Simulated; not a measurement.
**K: what a guessed cell relaxes into**

The task: take a trial cell of K to zero force and stress, then test the end with a random kick.

Computed with an electronic-structure code (DFT PBE, scalar-relativistic, plane waves, PAW, unless a step's input says otherwise).

**1. Starting point**

Symmetry: P6/mmm, No. 191, hexagonal system. Conventional cell: a = 6.527 Å, b = 6.527 Å, c = 14.000 Å, α = 90.00°, β = 90.00°, γ = 120.00°. Around K (site symmetry -6m2) lie 3 K at 3.77 Å.

Coordinates:

```xyz
2
Lattice="6.5273 0.0000 0.0000 -3.2636 5.6528 0.0000 0.0000 0.0000 14.0000" Properties=species:S:1:pos:R:3 pbc="T T F"
K     0.0000    3.7685    7.0000
K     3.2636    1.8843    7.0000
```

A structure generator made this guess: random sheet by layer group and Wyckoff sites. The dimensions are guesses.

It is a sheet, periodic along a and b, with vacuum along c; volumes and pressures of the box carry no meaning, and space groups named for it are those of the box.

**2. The guess as it stands, on a coarse mesh**

The input, input.yaml:

```yaml
crystal:
  lattice:
    - [6.527267, 0.0, 0.0]
    - [-3.263633, 5.652779, 0.0]
    - [0.0, 0.0, 14.0]
  atoms:
    - { symbol: K, position: [0.33333333, 0.66666667, 0.5] }
    - { symbol: K, position: [0.66666667, 0.33333333, 0.5] }
  periodic: [true, true, false]
basis:
  ecutwfc: 420
kpoints:
  mp_grid: { grid: [3, 3, 1] }
hamiltonian:
  xc: pbe
scf:
  occupations: { method: gaussian, width: 0.1 }
  lower_state_search: "off"
output:
  forces: true
  stress: true
  eigenvalues: true
```

Started as:

```
$ dft run input.yaml --threads 1 --pin off --max-ram 2048MiB --backend cpu --events-out ev --progress --plain --runs-dir out
```

Standard output (excerpt; [...] marks lines left out):

```text
[...]
SCF converged after 7 iterations
Free energy (F): -3074.591095 eV
[...]
E sigma→0 (E₀):  -3074.578555 eV
Entropy (-TS):   -0.025080 eV (-12.540 meV/atom)
Fermi energy:    -2.287641 eV
[...]
--- Forces (eV/Å), atoms counted from 1 ---
  atom   1  K     -0.00000000     0.00000000     0.00000000
  atom   2  K      0.00000000    -0.00000000     0.00000000
[...]
--- 2D stress c σ (N/m, compression-positive) ---
        0.541958      -0.000000       0.000000
       -0.000000       0.541958       0.000000
        0.000000       0.000000       0.000000
  P = ½ c Tr σ = 0.5420 N/m
--- Band table (eV) ---
  k-point 0: bands = ["-35.1532", "-35.1207", "-18.7213", "-18.7213", "-18.6411", "-18.5929", "-18.5401", "-18.5401", "-3.8966", "-1.8839 (-1.8840°)", "-0.7147", "-0.1072", "-0.1072"]
[...]
  ° read free of the cell's end (the report's vacuum.weakly_bound_levels)
```

Run time: 3.3 s. Hardware: 1 thread of Arm Neoverse V2, shared host; peak memory 0.61 GiB.

Read-out: largest force 0.00 eV/Å, gap on this mesh none (metal). A cheap, loose relaxation comes first.

**3. Coarse relaxation**

Changes to input.yaml since step 2:

```diff
@@ -22 +22,6 @@
   eigenvalues: true
+relax:
+  adjacent_minimum: "off"
+  f_tol: 0.04
+  max_steps: 70
+  cell: { stress_2d_tol: 0.16 }
```

Started as:

```
$ dft run input.yaml --threads 1 --pin off --max-ram 2048MiB --backend cpu --events-out ev --progress --plain --runs-dir out
```

Standard output:

```text
Warning: crystal.periodic: the lattice vector that does not repeat stood 0.000° off the slab's normal, 14.000 Å along it as the deck builds it. The run solves the slab on a vector along the normal, 23.800 Å long, with every atom where it was (on the deck's vector they left 14.00 Å outside them, and the widest stretch free of ions among them is 0.00 Å). A fractional position that the run reports is one of the run's cell, which starts as this one, and not of the deck's: it goes into a deck with that cell's vectors. The slab on that cell runs as it stands in a deck that lists each atom with its symbol and moment, types crystal.periodic and leaves out crystal.checkpoint, crystal.saddle_side, crystal.structure_sha256, crystal.space_group, crystal.setting, crystal.reduce_to_primitive, crystal.supercell, crystal.defects and each atom's wyckoff. Where those keys changed the vectors of the plane, lay the indices of each lattice_plane and lattice_line anew on these rows. Along the normal they count this vector already. An outside_sphere can name other atoms there (type this run's as sites). In the order of the run's atom list the slab is: crystal.lattice: [[6.527267, 0.0, 0.0], [-3.263633, 5.652779, 0.0], [0.0, -0.0, 23.8]]; position: [0.3333333299999999, 0.66666667, 0.2941176470588235]; position: [0.66666667, 0.33333333, 0.2941176470588235];
Warning: RAYON_NUM_THREADS=1 ignored (pool sized by the plan → 1); use --threads N
crystal.periodic: the lattice vector that does not repeat stood 0.000° off the slab's normal, 14.000 Å along it as the deck builds it. The run solves the slab on a vector along the normal, 23.800 Å long, with every atom where it was (on the deck's vector they left 14.00 Å outside them, and the widest stretch free of ions among them is 0.00 Å). A fractional position that the run reports is one of the run's cell, which starts as this one, and not of the deck's: it goes into a deck with that cell's vectors. The slab on that cell runs as it stands in a deck that lists each atom with its symbol and moment, types crystal.periodic and leaves out crystal.checkpoint, crystal.saddle_side, crystal.structure_sha256, crystal.space_group, crystal.setting, crystal.reduce_to_primitive, crystal.supercell, crystal.defects and each atom's wyckoff. Where those keys changed the vectors of the plane, lay the indices of each lattice_plane and lattice_line anew on these rows. Along the normal they count this vector already. An outside_sphere can name other atoms there (type this run's as sites). In the order of the run's atom list the slab is: crystal.lattice: [[6.527267, 0.0, 0.0], [-3.263633, 5.652779, 0.0], [0.0, -0.0, 23.8]]; position: [0.3333333299999999, 0.66666667, 0.2941176470588235]; position: [0.66666667, 0.33333333, 0.2941176470588235];
Engine: dft, aarch64-unknown-linux-gnu
Pseudopotentials: kind: paw
Pseudopotential: K, paw, valence charge 9, recommended cutoff 420 eV (normal), K.paw
Functional definition: PBE
  parameter kappa = 0.804
  parameter beta = 0.06672455060314922
  exchange = pbe_x(kappa = kappa, mu = beta*pi^2/3)
  correlation = pbe_c(beta = beta)
Crystal: 2 atoms, lattice volume = 878.153 Å³
Basis set: ecut = 420 eV, 17047 PW (Γ), exchange–correlation on 90×90×320 points (8 copies of the dense FFT grid, shifted against one another)
Bands: 13, of which v1, the nominal top of the filled ones, is band 9 counted from 1 (8 counted from 0)
Symmetry: 24 space group operations
Space group: P6/mmm (ITA 191), of the structure as read, at distance tolerance 9.6e-5 Å
k-points: 3 of 9
Non-local potential: K, projectors of the file, l = 0: 3, l = 1: 2, l = 2: 2
PAW form: soft (Blöchl's): semilocal exchange-correlation on the pseudo side does not see the compensation charge
PAW one-centre angular grid: K, 110 points (default); XC on 64 Gauss nodes
Initial density: superposition of atomic densities (neutral atoms: chi_scale 0, normalization atom), corrected by the library's trained network
Initial wavefunctions: pseudopotential atomic-orbital guess
Functional: x = pbe(κ = 0.804, μ = 0.2195149727645171), c = pbe(β = 0.06672455060314922)
SCF iter   1: F=—  HF=-3074.589257 eV  |F-HF|=—  |Δ(HF+E_count)|=         —  Δρ=3.79e-4  dr2=2.76e-3  ethr=1.77e-3  ⟨swp⟩=10.7  Hψ=323  notcnv=0
preconditioner: auto → LDOS  [metal: Δε(μ)=0.000 eV  Ē_g=2.066 eV  σ=0.100 eV  W_gap=0.00  n_scr=52 (ndim 8)  ℏωp=1.8 eV  f_vac=0.734  D(μ)=5.02/eV (n_scr^D=6)  β→1.0]
SCF iter   2: F=—  HF=-3074.591081 eV  |F-HF|=—  |Δ(HF+E_count)|=   1.82e-3  Δρ=2.57e-4  dr2=6.99e-4  ethr=1.53e-5  ⟨swp⟩=4.0  Hψ=110  notcnv=0
SCF iter   3: F=—  HF=-3074.591107 eV  |F-HF|=—  |Δ(HF+E_count)|=   2.59e-5  Δρ=1.01e-4  dr2=1.95e-4  ethr=3.88e-6  ⟨swp⟩=2.0  Hψ=67  notcnv=0
SCF iter   4: F=—  HF=-3074.591169 eV  |F-HF|=—  |Δ(HF+E_count)|=   6.27e-5  Δρ=3.97e-5  dr2=5.02e-5  ethr=1.09e-6  ⟨swp⟩=2.0  Hψ=43  notcnv=0
SCF iter   5: F=—  HF=-3074.591093 eV  |F-HF|=—  |Δ(HF+E_count)|=   7.63e-5  Δρ=8.59e-6  dr2=2.63e-6  ethr=2.79e-7  ⟨swp⟩=3.0  Hψ=59  notcnv=0
SCF iter   6: F=—  HF=-3074.591095 eV  |F-HF|=—  |Δ(HF+E_count)|=   1.68e-6  Δρ=2.20e-6  dr2=2.61e-7  ethr=1.46e-8  ⟨swp⟩=2.7  Hψ=58  notcnv=0
SCF iter   7: F=-3074.591095 eV  HF=-3074.591095 eV  |F-HF|=8.02e-9  |Δ(HF+E_count)|=   7.49e-8  Δρ=6.21e-7  dr2=1.32e-8  ethr=5.56e-10  ⟨swp⟩=12.3  Hψ=224  notcnv=0
SCF 1 converged in 7 iterations: F = -3074.591095 eV  dr2 = 1.32e-8
relax step   1: F+E_penalty+E_count = -3074.59109482 eV  Δ(F+E_penalty+E_count) = +0.000e0 eV  max|allowed force component| = 1.966e-17 eV/Å  Δτ_max = 0.0000 Å  P = +0.542 N/m  Ω = 878.153 Å³  fix = [c, alpha, beta]  reactions: c +0.000 N/m  (7 SCF iters, dr2 threshold 1.00e-7 eV, accepted)
Crystal: 2 atoms, lattice volume = 893.520 Å³
Basis set: ecut = 420 eV, 17299 PW (Γ), exchange–correlation on 90×90×320 points (8 copies of the dense FFT grid, shifted against one another)
Initial density: handed on by an earlier stage of this run
Initial wavefunctions: those handed on with the density
iter 1 solved again at ethr=2.31e-7 eV; its pass at ethr=3.10e-3 eV (dr2=4.15e-5 eV) is discarded
SCF iter   1: F=—  HF=-3074.611856 eV  |F-HF|=—  |Δ(HF+E_count)|=         —  Δρ=3.31e-5  dr2=3.93e-5  ethr=2.31e-7  ⟨swp⟩=3.7  Hψ=370  notcnv=0
preconditioner: auto → LDOS  [insulator: Δε(μ)=0.991 eV  Ē_g=2.231 eV  σ=0.100 eV  W_gap=0.50  n_scr=52 (ndim 8)  ℏωp=1.8 eV  f_vac=0.727  D(μ)=5.02/eV (n_scr^D=6)  ε∞_Penn≈1.6  β→1.0]
SCF iter   2: F=—  HF=-3074.611843 eV  |F-HF|=—  |Δ(HF+E_count)|=   1.24e-5  Δρ=2.22e-5  dr2=8.59e-6  ethr=2.18e-7  ⟨swp⟩=2.0  Hψ=61  notcnv=0
SCF iter   3: F=—  HF=-3074.611844 eV  |F-HF|=—  |Δ(HF+E_count)|=   1.20e-6  Δρ=1.28e-5  dr2=2.56e-6  ethr=4.77e-8  ⟨swp⟩=2.0  Hψ=67  notcnv=0
SCF iter   4: F=—  HF=-3074.611845 eV  |F-HF|=—  |Δ(HF+E_count)|=   5.06e-8  Δρ=2.34e-6  dr2=2.12e-7  ethr=1.42e-8  ⟨swp⟩=2.0  Hψ=61  notcnv=0
SCF iter   5: F=-3074.611845 eV  HF=-3074.611845 eV  |F-HF|=1.40e-8  |Δ(HF+E_count)|=   6.28e-8  Δρ=5.31e-7  dr2=1.66e-8  ethr=1.11e-9  ⟨swp⟩=9.0  Hψ=192  notcnv=0
SCF 2 converged in 5 iterations: F = -3074.611845 eV  dr2 = 1.66e-8
relax step   2: F+E_penalty+E_count = -3074.61184458 eV  Δ(F+E_penalty+E_count) = -2.075e-2 eV  max|allowed force component| = 2.313e-17 eV/Å  Δτ_max = 0.0000 Å  P = +0.489 N/m  Ω = 893.520 Å³  energy of the carried Pulay correction = -1.020e-5 eV  fix = [c, alpha, beta]  reactions: c +0.000 N/m  (5 SCF iters, dr2 threshold 2.00e-7 eV, accepted)
Crystal: 2 atoms, lattice volume = 981.973 Å³
Basis set: ecut = 420 eV, 19243 PW (Γ), exchange–correlation on 90×90×320 points (8 copies of the dense FFT grid, shifted against one another)
iter 1 solved again at ethr=5.02e-6 eV; its pass at ethr=3.10e-3 eV (dr2=9.04e-4 eV) is discarded
SCF iter   1: F=—  HF=-3074.694928 eV  |F-HF|=—  |Δ(HF+E_count)|=         —  Δρ=1.55e-4  dr2=9.98e-4  ethr=5.02e-6  ⟨swp⟩=4.7  Hψ=389  notcnv=0
preconditioner: auto → LDOS  [metal: Δε(μ)=0.000 eV  Ē_g=1.987 eV  σ=0.100 eV  W_gap=0.00  n_scr=52 (ndim 8)  ℏωp=1.7 eV  f_vac=0.729  D(μ)=5.02/eV (n_scr^D=6)  β→1.0]
SCF iter   2: F=—  HF=-3074.695552 eV  |F-HF|=—  |Δ(HF+E_count)|=   6.24e-4  Δρ=1.09e-4  dr2=2.30e-4  ethr=5.02e-6  ⟨swp⟩=2.0  Hψ=61  notcnv=0
SCF iter   3: F=—  HF=-3074.695585 eV  |F-HF|=—  |Δ(HF+E_count)|=   3.33e-5  Δρ=6.28e-5  dr2=7.11e-5  ethr=1.28e-6  ⟨swp⟩=2.0  Hψ=67  notcnv=0
SCF iter   4: F=—  HF=-3074.695515 eV  |F-HF|=—  |Δ(HF+E_count)|=   7.03e-5  Δρ=1.17e-5  dr2=6.49e-6  ethr=3.95e-7  ⟨swp⟩=2.0  Hψ=60  notcnv=0
SCF iter   5: F=—  HF=-3074.695517 eV  |F-HF|=—  |Δ(HF+E_count)|=   1.91e-6  Δρ=2.85e-6  dr2=5.12e-7  ethr=3.61e-8  ⟨swp⟩=2.0  Hψ=43  notcnv=0
SCF iter   6: F=-3074.695517 eV  HF=-3074.695517 eV  |F-HF|=4.05e-8  |Δ(HF+E_count)|=   3.64e-7  Δρ=1.15e-6  dr2=4.11e-8  ethr=1.11e-9  ⟨swp⟩=10.0  Hψ=207  notcnv=0
SCF 3 converged in 6 iterations: F = -3074.695517 eV  dr2 = 4.11e-8
relax step   3: F+E_penalty+E_count = -3074.69551741 eV  Δ(F+E_penalty+E_count) = -8.367e-2 eV  max|allowed force component| = 3.065e-17 eV/Å  Δτ_max = 0.0000 Å  P = +0.249 N/m  Ω = 981.973 Å³  energy of the carried Pulay correction = -6.563e-5 eV  fix = [c, alpha, beta]  reactions: c +0.000 N/m  (6 SCF iters, dr2 threshold 2.00e-7 eV, accepted)
Crystal: 2 atoms, lattice volume = 1077.030 Å³
Basis set: ecut = 420 eV, 20923 PW (Γ), exchange–correlation on 90×90×320 points (8 copies of the dense FFT grid, shifted against one another)
iter 1 solved again at ethr=3.47e-6 eV; its pass at ethr=3.10e-3 eV (dr2=6.24e-4 eV) is discarded
SCF iter   1: F=—  HF=-3074.734196 eV  |F-HF|=—  |Δ(HF+E_count)|=         —  Δρ=1.27e-4  dr2=7.05e-4  ethr=3.47e-6  ⟨swp⟩=3.7  Hψ=404  notcnv=0
preconditioner: auto → LDOS  [metal: Δε(μ)=0.000 eV  Ē_g=1.903 eV  σ=0.100 eV  W_gap=0.00  n_scr=52 (ndim 8)  ℏωp=1.6 eV  f_vac=0.730  D(μ)=5.02/eV (n_scr^D=6)  β→1.0]
SCF iter   2: F=—  HF=-3074.734911 eV  |F-HF|=—  |Δ(HF+E_count)|=   7.15e-4  Δρ=8.15e-5  dr2=1.75e-4  ethr=3.47e-6  ⟨swp⟩=2.3  Hψ=62  notcnv=0
SCF iter   3: F=—  HF=-3074.734936 eV  |F-HF|=—  |Δ(HF+E_count)|=   2.52e-5  Δρ=5.06e-5  dr2=5.74e-5  ethr=9.71e-7  ⟨swp⟩=2.0  Hψ=66  notcnv=0
SCF iter   4: F=—  HF=-3074.734886 eV  |F-HF|=—  |Δ(HF+E_count)|=   5.07e-5  Δρ=1.23e-5  dr2=6.30e-6  ethr=3.19e-7  ⟨swp⟩=2.3  Hψ=62  notcnv=0
SCF iter   5: F=—  HF=-3074.734887 eV  |F-HF|=—  |Δ(HF+E_count)|=   1.63e-6  Δρ=2.70e-6  dr2=4.64e-7  ethr=3.50e-8  ⟨swp⟩=2.0  Hψ=43  notcnv=0
SCF iter   6: F=-3074.734888 eV  HF=-3074.734888 eV  |F-HF|=3.63e-8  |Δ(HF+E_count)|=   3.80e-7  Δρ=9.62e-7  dr2=2.88e-8  ethr=8.65e-10  ⟨swp⟩=10.0  Hψ=209  notcnv=0
SCF 4 converged in 6 iterations: F = -3074.734888 eV  dr2 = 2.88e-8
relax step   4: F+E_penalty+E_count = -3074.73488772 eV  Δ(F+E_penalty+E_count) = -3.937e-2 eV  max|allowed force component| = 2.197e-17 eV/Å  Δτ_max = 0.0000 Å  P = +0.078 N/m  Ω = 1077.030 Å³  energy of the carried Pulay correction = -1.196e-4 eV  fix = [c, alpha, beta]  reactions: c +0.000 N/m  (6 SCF iters, dr2 threshold 1.56e-7 eV, accepted)
Crystal: 2 atoms, lattice volume = 1124.650 Å³
Basis set: ecut = 420 eV, 22075 PW (Γ), exchange–correlation on 90×90×320 points (8 copies of the dense FFT grid, shifted against one another)
iter 1 solved again at ethr=8.71e-7 eV; its pass at ethr=3.10e-3 eV (dr2=1.57e-4 eV) is discarded
SCF iter   1: F=—  HF=-3074.740095 eV  |F-HF|=—  |Δ(HF+E_count)|=         —  Δρ=5.89e-5  dr2=1.25e-4  ethr=8.71e-7  ⟨swp⟩=4.0  Hψ=378  notcnv=0
preconditioner: auto → LDOS  [metal: Δε(μ)=0.000 eV  Ē_g=1.864 eV  σ=0.100 eV  W_gap=0.00  n_scr=52 (ndim 8)  ℏωp=1.6 eV  f_vac=0.728  D(μ)=5.02/eV (n_scr^D=6)  β→1.0]
SCF iter   2: F=—  HF=-3074.740400 eV  |F-HF|=—  |Δ(HF+E_count)|=   3.05e-4  Δρ=3.16e-5  dr2=3.36e-5  ethr=6.92e-7  ⟨swp⟩=3.0  Hψ=67  notcnv=0
SCF iter   3: F=—  HF=-3074.740390 eV  |F-HF|=—  |Δ(HF+E_count)|=   1.07e-5  Δρ=2.13e-5  dr2=1.12e-5  ethr=1.87e-7  ⟨swp⟩=2.3  Hψ=62  notcnv=0
SCF iter   4: F=—  HF=-3074.740386 eV  |F-HF|=—  |Δ(HF+E_count)|=   3.83e-6  Δρ=6.30e-6  dr2=1.33e-6  ethr=6.23e-8  ⟨swp⟩=2.0  Hψ=61  notcnv=0
SCF iter   5: F=—  HF=-3074.740336 eV  |F-HF|=—  |Δ(HF+E_count)|=   4.97e-5  Δρ=1.23e-6  dr2=9.04e-8  ethr=7.38e-9  ⟨swp⟩=3.0  Hψ=67  notcnv=0
SCF iter   6: F=—  HF=-3074.740336 eV  |F-HF|=—  |Δ(HF+E_count)|=   9.92e-8  Δρ=3.99e-7  dr2=5.46e-9  ethr=5.02e-10  ⟨swp⟩=2.0  Hψ=43  notcnv=0
SCF iter   7: F=—  HF=-3074.740336 eV  |F-HF|=—  |Δ(HF+E_count)|=   8.95e-9  Δρ=1.04e-7  dr2=2.26e-10  ethr=3.03e-11  ⟨swp⟩=2.0  Hψ=43  notcnv=0
SCF iter   8: F=-3074.740336 eV  HF=-3074.740336 eV  |F-HF|=2.45e-10  |Δ(HF+E_count)|=   1.41e-9  Δρ=2.07e-8  dr2=7.91e-12  ethr=1.14e-12  ⟨swp⟩=5.7  Hψ=146  notcnv=0
SCF 5 converged in 8 iterations: F = -3074.740336 eV  dr2 = 7.91e-12
relax step   5: F+E_penalty+E_count = -3074.74033615 eV  Δ(F+E_penalty+E_count) = -5.448e-3 eV  max|allowed force component| = 2.313e-17 eV/Å  Δτ_max = 0.0000 Å  P = +0.011 N/m  Ω = 1124.650 Å³  energy of the carried Pulay correction = -1.448e-4 eV  fix = [c, alpha, beta]  reactions: c +0.000 N/m  (8 SCF iters, accepted)
Basis set: ecut = 420 eV, 22075 PW (Γ), exchange–correlation on 100×100×320 points (8 copies of the dense FFT grid, shifted against one another)
Initial wavefunctions: pseudopotential atomic-orbital guess (no wavefunctions were taken with the density)
iter 1 solved again at ethr=2.19e-8 eV; its pass at ethr=3.10e-3 eV (dr2=3.94e-6 eV) is discarded
SCF iter   1: F=—  HF=-3074.741822 eV  |F-HF|=—  |Δ(HF+E_count)|=         —  Δρ=4.22e-5  dr2=3.34e-6  ethr=2.19e-8  ⟨swp⟩=7.7  Hψ=486  notcnv=0
preconditioner: auto → LDOS  [metal: Δε(μ)=0.000 eV  Ē_g=1.864 eV  σ=0.100 eV  W_gap=0.00  n_scr=52 (ndim 8)  ℏωp=1.6 eV  f_vac=0.726  D(μ)=5.02/eV (n_scr^D=6)  β→1.0]
SCF iter   2: F=—  HF=-3074.741834 eV  |F-HF|=—  |Δ(HF+E_count)|=   1.19e-5  Δρ=8.83e-6  dr2=6.24e-7  ethr=1.86e-8  ⟨swp⟩=2.0  Hψ=67  notcnv=0
SCF iter   3: F=—  HF=-3074.741794 eV  |F-HF|=—  |Δ(HF+E_count)|=   3.96e-5  Δρ=1.84e-6  dr2=2.75e-8  ethr=3.47e-9  ⟨swp⟩=2.0  Hψ=67  notcnv=0
SCF iter   4: F=—  HF=-3074.741794 eV  |F-HF|=—  |Δ(HF+E_count)|=   4.95e-8  Δρ=2.47e-7  dr2=1.93e-9  ethr=1.53e-10  ⟨swp⟩=2.0  Hψ=67  notcnv=0
SCF iter   5: F=—  HF=-3074.741794 eV  |F-HF|=—  |Δ(HF+E_count)|=   4.32e-9  Δρ=9.98e-8  dr2=4.60e-10  ethr=1.14e-12  ⟨swp⟩=8.0  Hψ=183  notcnv=0
SCF iter   6: F=-3074.741794 eV  HF=-3074.741794 eV  |F-HF|=1.47e-10  |Δ(HF+E_count)|=   2.43e-9  Δρ=1.91e-8  dr2=2.04e-11  ethr=1.14e-12  ⟨swp⟩=5.3  Hψ=127  notcnv=0
SCF 6 converged in 6 iterations: F = -3074.741794 eV  dr2 = 2.04e-11
relax step   6: F+E_penalty+E_count = -3074.74179408 eV  Δ(F+E_penalty+E_count) = -1.458e-3 eV  max|allowed force component| = 2.082e-17 eV/Å  Δτ_max = 0.0000 Å  P = +0.022 N/m  Ω = 1124.650 Å³  fix = [c, alpha, beta]  reactions: c +0.000 N/m  stress off target by 2.18e-2 N/m on what of the cell is left free  SCF on the basis re-selected at this cell (its energy is not comparable with the rows above)  (6 SCF iters)
basis re-selected at this cell: Δ(F+E_penalty+E_count) = -1.458e-3 eV, ΔP = +0.010 N/m vs the last step (what re-selecting the basis moved, of the pressure what is left beyond the Pulay correction that the steps carried, after the strain that the cell walked since its last selection, with what the two solves' SCF thresholds leave and, on support functions, any second-order correction that the steps lacked; it is no measure of the basis error at this ecutwfc). The dense FFT grid was sized anew with the basis: this SCF ran on 50×50×160 points, the steps before it on 45×45×160, so part of this shift can come from that change (see relax.cell in the input reference). This SCF's stress stands 2.18e-2 N/m from its target on what of the cell is left free (relax.cell.stress_2d_tol is 1.60e-1 N/m) and its largest allowed force component is 2.08e-17 eV/Å (relax.f_tol is 4.00e-2 eV/Å): within both
SCF converged after 6 iterations
Free energy (F): -3074.741794 eV
Harris-Foulkes:  -3074.741794 eV  (|F-HF|=1.47e-10)
Internal energy: -3074.716719 eV  (E = F + TS)
E sigma→0 (E₀):  -3074.729257 eV
Entropy (-TS):   -0.025075 eV (-12.538 meV/atom)
Fermi energy:    -2.429161 eV
--- Per-component energies (eV) ---
  E_band       = -369.290396
  E_kinetic    = 503.212826
  E_local      = -4905.311836  (includes V_loc(G=0)·N_el)
  E_nonlocal   = 26.345237
  E_hartree    = 2194.485667
  E_xc         = -266.397828
  E_vxc        = -324.593696  (∫ρ·V_xc dr)
  E_paw        = -1563.773673  (= ΣΔE_a)
  E_vpaw       = -57.914507  (= ΣTr[D̂ρ^β])
  E_aug_tail   = -0.000007  (compensation charges beyond the density's cutoff)
  E_ewald      = 936.722894
  E_smearing   = -0.025075  (= −TS)
  E_closure    = -0.000000  (closes the sum)
  Σ components = -3074.741794   (vs F -3074.741794, Δ=0.00e0)
--- Forces (eV/Å), atoms counted from 1 ---
  atom   1  K     -0.00000000     0.00000000     0.00000000
  atom   2  K      0.00000000    -0.00000000    -0.00000000
  max |Σ_I F_I| component: 0.00e0 eV/Å
--- 2D stress c σ (N/m, compression-positive) ---
        0.021844       0.000000       0.000000
       -0.000000       0.021844       0.000000
        0.000000       0.000000       0.000000
  P = ½ c Tr σ = 0.0218 N/m
--- Band table (eV) ---
  k-point 0: bands = ["-35.0960", "-35.0890", "-18.5964", "-18.5964", "-18.5885", "-18.5746", "-18.5360", "-18.5360", "-3.5756", "-1.6585 (-1.6586°)", "-0.5478", "-0.3889", "-0.3889"]
  k-point 1: bands = ["-35.0945", "-35.0904", "-18.5999", "-18.5861", "-18.5856", "-18.5776", "-18.5466", "-18.5325", "-3.1425", "-1.8196", "-1.3226 (-1.3226°)", "-0.7336", "-0.7170"]
  k-point 2: bands = ["-35.0925", "-35.0925", "-18.6033", "-18.5816", "-18.5816", "-18.5664", "-18.5664", "-18.5291", "-2.4292", "-2.4292", "-1.8326", "-0.7461", "-0.7461"]
  ° read free of the cell's end (the report's vacuum.weakly_bound_levels)
--- Relaxed structure (5 steps of the walk, 5 accepted, 1 SCFs on fresh bases) ---
  F+E_penalty+E_count = -3074.74179408 eV   max|allowed force component| = 2.082e-17 eV/Å   (the final SCF, on the basis selected at the relaxed cell)
  cell:  # Å, volume = 1124.6505 Å³
    - [7.3867770281763185, -3.266878560662181e-7, -6.840701162349466e-145]
    - [-3.693388231168177, 6.397136721835939, 5.0391653858925805e-146]
    - [-2.494285767294485e-144, -1.2279115057679492e-144, 23.8]
  atoms:
    - { symbol: K, position: [0.33333333333333315, 0.6666666666666666, 0.2941176470588235] }
    - { symbol: K, position: [0.6666666666666665, 0.33333333333333326, 0.2941176470588235] }
```

Run time: 22 s. Hardware: 1 thread of Arm Neoverse V2, shared host; peak memory 0.7 GiB.

Step by step:

| step | energy from step 1 (eV/cell) | largest force component (eV/Å) | area (Å²) |
| --- | --- | --- | --- |
| 1 | 0.0000 | 0.0000 | 36.897 |
| 2 | -0.0207 | 0.0000 | 37.543 |
| 3 | -0.1044 | 0.0000 | 41.259 |
| 4 | -0.1438 | 0.0000 | 45.253 |
| 5 | -0.1492 | 0.0000 | 47.254 |
| 6 | -0.1507 | 0.0000 | 47.254 |

Step 1 is the start. The plane-wave basis is chosen anew at step 6, where the geometry repeats and the energy can jump. The program itself set the box along c to 23.8 Å, to cut off the images.

|  | before | after |
| --- | --- | --- |
| a (Å) | 6.527 | 7.387 |
| b (Å) | 6.527 | 7.387 |
| γ (°) | 120.0 | 120.0 |
| area (Å²/atom) | 18.45 | 23.63 |
| thickness between outermost nuclei (Å) | 0.00 | 0.00 |
| shortest distance (Å) | 3.769 | 4.265 |
| layer group | p6/mmm (No. 80) | p6/mmm (No. 80) |

[end of part 1 of 3]
